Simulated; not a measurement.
# KF: a single-point run

Wanted: a converged single-point run for KF, and a check of what comes out. The structure is shown as the input types it.

Program: an electronic-structure code. Level of theory: DFT, PBE, all-electron PAW with datasets made for the crystal, scalar-relativistic. These are calculated values, not measurements.

### 1 Starting point

The structure is cubic, space group Fm-3m (No. 225). Conventional cell: a = 5.452 Å, b = 5.452 Å, c = 5.452 Å, α = 90.00°, β = 90.00°, γ = 90.00°. K (site symmetry m-3m) is surrounded by 6 F at 2.73 Å. F (site symmetry m-3m) is surrounded by 6 K at 2.73 Å.

The cell carries a charge of -6 e.

As a file:

```cif
data_structure
_symmetry_space_group_name_H-M 'P 1'
_symmetry_Int_Tables_number 1
_cell_length_a 3.8551
_cell_length_b 3.8551
_cell_length_c 3.8551
_cell_angle_alpha 60.000
_cell_angle_beta 60.000
_cell_angle_gamma 60.000
_cell_volume 40.51
loop_
_atom_site_label
_atom_site_type_symbol
_atom_site_fract_x
_atom_site_fract_y
_atom_site_fract_z
_atom_site_occupancy
K1 K 0.00000 0.00000 0.00000 1
F1 F 0.50000 0.50000 0.50000 1
```

### 2 The calculation

Contents of input.yaml:

```yaml
crystal:
  lattice:
    - [0.0, 2.7259348808, 2.7259348808]
    - [2.7259348808, 0.0, 2.7259348808]
    - [2.7259348808, 2.7259348808, 0.0]
  atoms:
    - { symbol: K, position: [0.0, 0.0, 0.0] }
    - { symbol: F, position: [0.5, 0.5, 0.5] }
kpoints:
  mp_grid: { grid: [9, 9, 9] }
scf:
  occupations: { method: fermi_dirac, width: 0.01 }
  max_iter: 50
hamiltonian:
  xc: pbe
  pseudopotentials: { kind: all_electron, datasets: crystal }
output:
  forces: true
  stress: true
  eigenvalues: true
  efg: { contact_densities: true }
total_charge: -6
```

Started as:

```bash
$ dft run input.yaml --threads 1 --pin off --max-ram 2048MiB --backend cpu --events-out ev --progress --plain --runs-dir out
```

Q: Will this input give a usable result? If not, why, and what should change?

The program finished normally, with warnings (crystal datasets made). It gives a pressure of -18 GPa, which is large; part of it can come from an unrelaxed start.

In the input, total_charge is -6. The net charge is not the one intended, so the run treats another number of electrons.

Run again and compare: delete total_charge (the default then holds).

Run time: the run behind this (2 atoms in its input) took 5.1 s on one thread of Arm Neoverse V1, with a peak memory of 0.37 GiB. The host was shared with other jobs. The program was a development build.
